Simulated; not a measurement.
# AgClH, charge +1: a pair, distance and angle

How does the energy of AgClH, charge +1 change over two coordinates at once? A grid of runs gives the map.

The runs use an electronic-structure code; RKS PBE0-D4/def2-TZVPD.

**1. The starting structure**

3 atoms, charge 1, spin multiplicity 1.

Atoms are counted from 1 here; the program's logs count them from 0.

Bond lengths: Ag1–Cl2 2.528 Å, Cl2–H3 1.313 Å. Angles: Ag1–Cl2–H3 100.6°.

As a file:

```tsv
atom	x (Å)	y (Å)	z (Å)
Ag1	-1.1684	-0.6400	1.2360
Cl2	0.7678	0.4205	0.0040
H3	0.4006	0.2194	-1.2400
```

**2. Relaxing the molecule**

Contents of input.yaml:

```yaml
crystal:
  periodic: [false, false, false]
  atoms:
    - { symbol: Ag, position_ang: [-1.168448, -0.639953, 1.236039] }
    - { symbol: Cl, position_ang: [0.767804, 0.420529, 0.004047] }
    - { symbol: H, position_ang: [0.400644, 0.219423, -1.239986] }
total_charge: 1
basis:
  gaussian: { orbitals: def2-TZVPD }
hamiltonian:
  xc: pbe0
  dispersion: d4
output:
  forces: true
relax:
  f_tol: 0.003
  max_steps: 120
```

The run is started by

```sh
dft run input.yaml --threads 1 --pin off --max-ram 2048MiB --backend cpu --events-out ev --progress --plain --runs-dir out
```

Output (excerpt; [...] marks lines left out):

```text
Warning: RAYON_NUM_THREADS=1 ignored (pool sized by the plan → 1); use --threads N
[...]
Functional definition: PBE0
[...]
745 factors; their error is unknown
[...]
mean field -16527.76112808 eV, -607.3840185383 hartree, gradient 1.1e-5 eV, S^2 0.000000; 0 other end points of the search recorded, 0 dependent functions left out
[...]
reference -16527.76115191 eV, -607.3840194137 hartree; 18, 18 occupied and 77, 77 virtual orbitals, 745 factors
relax step   1: F+E_penalty+E_count = -16527.79613330 eV  Δ(F+E_penalty+E_count) = +0.000e0 eV  max|allowed force component| = 5.841e-1 eV/Å  Δτ_max = 0.0000 Å  (28 SCF iters, accepted)
[...]
relax step   3: F+E_penalty+E_count = -16527.80439094 eV  Δ(F+E_penalty+E_count) = -1.649e-3 eV  max|allowed force component| = 2.947e-2 eV/Å  Δτ_max = 0.0193 Å  (30 SCF iters, accepted)
[...]
relax step   4: F+E_penalty+E_count = -16527.80440929 eV  Δ(F+E_penalty+E_count) = -1.836e-5 eV  max|allowed force component| = 1.567e-3 eV/Å  Δτ_max = 0.0019 Å  (22 SCF iters, accepted)
745 factors; their error is unknown
mean field -16527.76938093 eV, -607.3843218249 hartree, gradient 7.0e-5 eV, S^2 0.000000; 1 other end points of the search recorded, 0 dependent functions left out
[...]
reference -16527.76940455 eV, -607.3843226928 hartree; 18, 18 occupied and 77, 77 virtual orbitals, 745 factors
Total energy: -16527.80443291 eV, -607.3856099613 hartree
Atom 0 at    -1.157184    -0.633784     1.228070 Å, force     0.000873     0.000478    -0.000568 eV/Å
Atom 1 at     0.754594     0.413294    -0.000465 Å, force    -0.000575    -0.000315     0.001567 eV/Å
Atom 2 at     0.402590     0.220489    -1.227505 Å, force    -0.000299    -0.000164    -0.000999 eV/Å
Dipole moment:    -0.189786    -0.103948    -0.166307 e Å
```

It took 13 s on 1 thread of Intel Xeon Platinum 8259CL at 2.50GHz (Skylake/Cascade Lake), shared host; peak memory 0.18 GiB.

Step by step:

```tsv
step	energy from step 1 (eV)	largest force component (eV/Å)
1	0.0000	0.5841
2	-0.0066	0.2627
3	-0.0083	0.0295
4	-0.0083	0.0016
```

Bonds that changed most:

```tsv
bond	before (Å)	after (Å)	change (Å)
Ag1–Cl2	2.528	2.502	-0.026
Cl2–H3	1.313	1.291	-0.022
```

**3. The part HCl alone**

Contents of input.yaml:

```yaml
crystal:
  periodic: [false, false, false]
  atoms:
    - { symbol: Cl, position_ang: [0.754594, 0.413294, -0.000465] }
    - { symbol: H, position_ang: [0.40259, 0.220489, -1.227505] }
basis:
  gaussian: { orbitals: def2-TZVPD }
hamiltonian:
  xc: pbe0
  dispersion: d4
output:
  forces: true
```

The run is started by

```sh
dft run input.yaml --threads 1 --pin off --max-ram 2048MiB --backend cpu --events-out ev --progress --plain --runs-dir out
```

Output (excerpt; [...] marks lines left out):

```text
Warning: RAYON_NUM_THREADS=1 ignored (pool sized by the plan → 1); use --threads N
[...]
[... 1 set-up line as earlier in the session ...]
[...]
359 factors; their error is unknown
[...]
mean field -12535.35605351 eV, -460.6658381970 hartree, gradient 4.1e-5 eV, S^2 0.000000; 0 other end points of the search recorded, 0 dependent functions left out
[...]
reference -12535.35608667 eV, -460.6658394156 hartree; 9, 9 occupied and 46, 46 virtual orbitals, 359 factors
Total energy: -12535.36067410 eV, -460.6660080007 hartree
Atom 0 at     0.754594     0.413294    -0.000465 Å, force    -0.099304    -0.054392    -0.346160 eV/Å
Atom 1 at     0.402590     0.220489    -1.227505 Å, force     0.099304     0.054392     0.346160 eV/Å
Dipole moment:    -0.064349    -0.035246    -0.224313 e Å
```

Run time: 0.56 s. Hardware: 1 thread of Intel Xeon Platinum 8259CL at 2.50GHz (Skylake/Cascade Lake), shared host; peak memory 0.1 GiB.

**4. Reference: Ag+ by itself**

Contents of input.yaml:

```yaml
crystal:
  periodic: [false, false, false]
  atoms:
    - { symbol: Ag, position_ang: [-1.157184, -0.633784, 1.22807] }
total_charge: 1
basis:
  gaussian: { orbitals: def2-TZVPD }
hamiltonian:
  xc: pbe0
```

The run is started by

```sh
dft run input.yaml --threads 1 --pin off --max-ram 2048MiB --backend cpu --events-out ev --progress --plain --runs-dir out
```

Output:

```text
Warning: RAYON_NUM_THREADS=1 ignored (pool sized by the plan → 1); use --threads N
Engine: dft, x86_64-unknown-linux-gnu
[... 1 set-up line as earlier in the session ...]
  parameter a = 0.25
  parameter kappa = 0.804
  parameter beta = 0.06672455060314922
  exchange = (1 - a)*pbe_x(kappa = kappa, mu = beta*pi^2/3) + a*exact_x
  correlation = pbe_c(beta = beta)
386 factors; their error is unknown
mean field evaluation 1: about -3981.8475 eV, gradient 8.7e1 eV
mean field evaluation 2: about -3972.2690 eV, gradient 1.3e2 eV
mean field evaluation 4: about -3991.4594 eV, gradient 4.8e-1 eV
mean field evaluation 8: about -3991.4877 eV, gradient 6.1e-5 eV
mean field -3991.48768889 eV, -146.6844670392 hartree, gradient 6.1e-5 eV, S^2 0.000000; 0 other end points of the search recorded, 0 dependent functions left out
reference -3991.48769817 eV, -146.6844673804 hartree; 9, 9 occupied and 31, 31 virtual orbitals, 386 factors
Total energy: -3991.48769817 eV, -146.6844673804 hartree
```

It took 0.52 s on 1 thread of Intel Xeon Platinum 8259CL at 2.50GHz (Skylake/Cascade Lake), shared host; peak memory 0.09 GiB.

**5. Setting up the map**

First coordinate, distance Cl2···Ag1: 13 values from 2.102 to 4.102 Å. Second coordinate, turn of Ag1 about Cl2: 13 values from −90 to 90 °.

Nothing else is relaxed (both partners rigid). Energies count from the ion and the molecule far apart, frozen as in the relaxed pair, each in its own basis (no counterpoise correction). Points are written as (first, second).

Below, 2 of the grid's runs; all are launched alike.

**6. The run at (2.531 Å, 0°)**

Contents of input.yaml:

```yaml
crystal:
  periodic: [false, false, false]
  atoms:
    - { symbol: Ag, position_ang: [-1.179256, -0.645873, 1.242254] }
    - { symbol: Cl, position_ang: [0.754594, 0.413294, -0.000465] }
    - { symbol: H, position_ang: [0.40259, 0.220489, -1.227505] }
total_charge: 1
basis:
  gaussian: { orbitals: def2-TZVPD }
hamiltonian:
  xc: pbe0
  dispersion: d4
output:
  forces: true
```

The run is started by

```sh
dft run input.yaml --threads 1 --pin off --max-ram 2048MiB --backend cpu --events-out ev --progress --plain --runs-dir out
```

Output (excerpt; [...] marks lines left out):

```text
Warning: RAYON_NUM_THREADS=1 ignored (pool sized by the plan → 1); use --threads N
[...]
[... 1 set-up line as earlier in the session ...]
[...]
745 factors; their error is unknown
[...]
mean field -16527.76782045 eV, -607.3842644780 hartree, gradient 1.1e-5 eV, S^2 0.000000; 0 other end points of the search recorded, 0 dependent functions left out
[...]
reference -16527.76784413 eV, -607.3842653485 hartree; 18, 18 occupied and 77, 77 virtual orbitals, 745 factors
Total energy: -16527.80284255 eV, -607.3855515166 hartree
Atom 0 at    -1.179256    -0.645873     1.242254 Å, force     0.080934     0.044327    -0.053112 eV/Å
Atom 1 at     0.754594     0.413294    -0.000465 Å, force    -0.080929    -0.044325     0.047069 eV/Å
Atom 2 at     0.402590     0.220489    -1.227505 Å, force    -0.000005    -0.000003     0.006043 eV/Å
Dipole moment:    -0.196706    -0.107738    -0.161075 e Å
```

Run time: 2.5 s. Hardware: 1 thread of Intel Xeon Platinum 8259CL at 2.50GHz (Skylake/Cascade Lake), shared host; peak memory 0.17 GiB.

Energy on the map's scale: −92 kJ/mol.

**7. Grid point (3.872 Å, −60°)**

input.yaml, as its differences from that of step 6:

```diff
@@ -3,3 +3,3 @@
   atoms:
-    - { symbol: Ag, position_ang: [-1.179256, -0.645873, 1.242254] }
+    - { symbol: Ag, position_ang: [-2.168664, -1.187804, -1.971108] }
     - { symbol: Cl, position_ang: [0.754594, 0.413294, -0.000465] }
```

The run is started by

```sh
dft run input.yaml --threads 1 --pin off --max-ram 2048MiB --backend cpu --events-out ev --progress --plain --runs-dir out
```

Output (excerpt; [...] marks lines left out):

```text
Warning: RAYON_NUM_THREADS=1 ignored (pool sized by the plan → 1); use --threads N
[...]
[... 1 set-up line as earlier in the session ...]
[...]
745 factors; their error is unknown
[...]
mean field -16526.78882632 eV, -607.3482871076 hartree, gradient 1.9e-5 eV, S^2 0.000000; 0 other end points of the search recorded, 0 dependent functions left out
[...]
reference -16526.78885649 eV, -607.3482882162 hartree; 18, 18 occupied and 77, 77 virtual orbitals, 745 factors
Total energy: -16526.82047286 eV, -607.3494500965 hartree
Atom 0 at    -2.168664    -1.187804    -1.971108 Å, force     0.033441     0.018317     0.172059 eV/Å
Atom 1 at     0.754594     0.413294    -0.000465 Å, force    -0.461913    -0.252995    -0.423989 eV/Å
Atom 2 at     0.402590     0.220489    -1.227505 Å, force     0.428472     0.234678     0.251931 eV/Å
Dipole moment:    -0.672673    -0.368431    -0.607659 e Å
```

Wall time 2.5 s (1 thread of Intel Xeon Platinum 8259CL at 2.50GHz (Skylake/Cascade Lake), shared host); peak memory 0.16 GiB.

That is 2.7 kJ/mol from the zero.

**8. Energy over the grid**

163 points were computed, and 6 have no value (skipped by design, atoms too close, or no result). Energies in kJ/mol, from the ion and the molecule far apart, frozen as in the relaxed pair, each in its own basis (no counterpoise correction):

| turn of Ag1 about Cl2 (°) ↓, distance Cl2···Ag1 (Å) → | 2.102 | 2.163 | 2.265 | 2.389 | 2.531 | 2.689 | 2.860 | 3.042 | 3.235 | 3.439 | 3.651 | 3.872 | 4.102 |
| --- | --- | --- | --- | --- | --- | --- | --- | --- | --- | --- | --- | --- | --- |
| 90 | 19 | −2 | −25 | −38 | −44 | −44 | −40 | −35 | −30 | −25 | −21 | −18 | −15 |
| 75 | 21 | 0 | −22 | −36 | −42 | −41 | −38 | −33 | −29 | −24 | −20 | −17 | −15 |
| 60 | 14 | −7 | −29 | −43 | −48 | −48 | −44 | −38 | −32 | −27 | −23 | −19 | −16 |
| 45 | −1 | −21 | −44 | −57 | −62 | −60 | −54 | −47 | −40 | −33 | −27 | −23 | −19 |
| 30 | −17 | −38 | −60 | −73 | −76 | −73 | −66 | −57 | −48 | −40 | −32 | −26 | −22 |
| 15 | −29 | −50 | −72 | −85 | −88 | −83 | −75 | −65 | −54 | −44 | −36 | −29 | −23 |
| 0 | −31 | −53 | −76 | −89 | −92 | −87 | −78 | −67 | −56 | −46 | −37 | −29 | −23 |
| −15 | −21 | −44 | −69 | −83 | −87 | −83 | −75 | −64 | −53 | −42 | −34 | −26 | −20 |
| −30 | 5 | −20 | −48 | −65 | −71 | −69 | −62 | −53 | −43 | −34 | −26 | −20 | −14 |
| −45 | 51 | 22 | −11 | −33 | −44 | −46 | −42 | −36 | −28 | −21 | −15 | −10 | −6 |
| −60 | 169 | 121 | 65 | 24 | 0 | −12 | −15 | −13 | −9 | −4 | 0 | 3 | 5 |
| −75 | – | – | 277 | 159 | 83 | 40 | 20 | 13 | 11 | 12 | 14 | 15 | 15 |
| −90 | – | – | – | – | 220 | 113 | 60 | 36 | 27 | 24 | 23 | 23 | 22 |

On the same grid, largest force on an atom (eV/Å):

```
turn of Ag1 about Cl2 (°) ↓, distance Cl2···Ag1 (Å) →  2.102  2.163  2.265  2.389  2.531  2.689  2.860  3.042  3.235  3.439  3.651  3.872  4.102
                                                   90    4.1    3.0    1.7    0.8    0.4    0.3    0.3    0.3    0.3    0.2    0.2    0.2    0.3
                                                   75    4.1    3.0    1.7    0.7    0.2    0.1    0.2    0.3    0.2    0.2    0.2    0.2    0.3
                                                   60    4.1    3.0    1.8    0.9    0.5    0.4    0.4    0.3    0.3    0.2    0.2    0.2    0.3
                                                   45    4.3    3.2    2.0    1.1    0.7    0.5    0.4    0.4    0.4    0.3    0.3    0.3    0.3
                                                   30    4.5    3.3    2.0    1.1    0.6    0.4    0.5    0.5    0.5    0.4    0.3    0.2    0.3
                                                   15    4.4    3.2    1.9    0.9    0.3    0.4    0.6    0.6    0.5    0.5    0.4    0.3    0.2
                                                    0    4.4    3.1    1.7    0.6    0.1    0.5    0.6    0.6    0.6    0.5    0.4    0.4    0.4
                                                  −15    4.6    3.3    1.8    0.7    0.4    0.7    0.8    0.9    0.8    0.7    0.6    0.5    0.5
                                                  −30    5.0    3.7    2.1    1.0    0.7    0.9    1.0    1.0    1.0    0.9    0.8    0.7    0.6
                                                  −45    5.8    4.4    2.7    1.4    1.0    0.9    1.0    1.0    1.0    0.9    0.8    0.7    0.6
                                                  −60    9.9    7.7    5.0    2.9    1.8    1.2    1.0    0.8    0.8    0.8    0.7    0.7    0.6
                                                  −75      –      –   13.9    8.2    4.4    2.1    1.2    0.8    0.6    0.6    0.6    0.6    0.6
                                                  −90      –      –      –      –   10.2    4.8    2.1    0.8    0.5    0.4    0.5    0.5    0.5
```

**9. Results**

```
                                            quantity                                                                     value
                                        lowest point                                                 (2.531 Å, 0°), −92 kJ/mol
highest computed point (blank points may lie higher)                              (2.265 Å, −75°), 369 kJ/mol above the lowest
                     largest force on an atom (eV/Å)  0.1 at (2.531 Å, 0°) to 13.9 at (2.265 Å, −75°); 0.1 at the lowest point
                             time for the whole task                                          7.2 min on 1 thread, shared host
```

What this shows: The lowest computed point is at (2.531 Å, 0°), −92 kJ/mol from the ion and the molecule far apart, frozen as in the relaxed pair, each in its own basis (no counterpoise correction). The grid is coarse, so the true minimum lies between grid points and may sit elsewhere than the lowest one. No other kind of well shows on this grid. The highest computed point, (2.265 Å, −75°), lies 369 kJ/mol above the lowest. Round the minimum the two coordinates are nearly uncoupled. Between some neighbouring points the energy changes steeply; a change of electronic state there was not ruled out. Without a counterpoise correction the wells come out somewhat too deep.
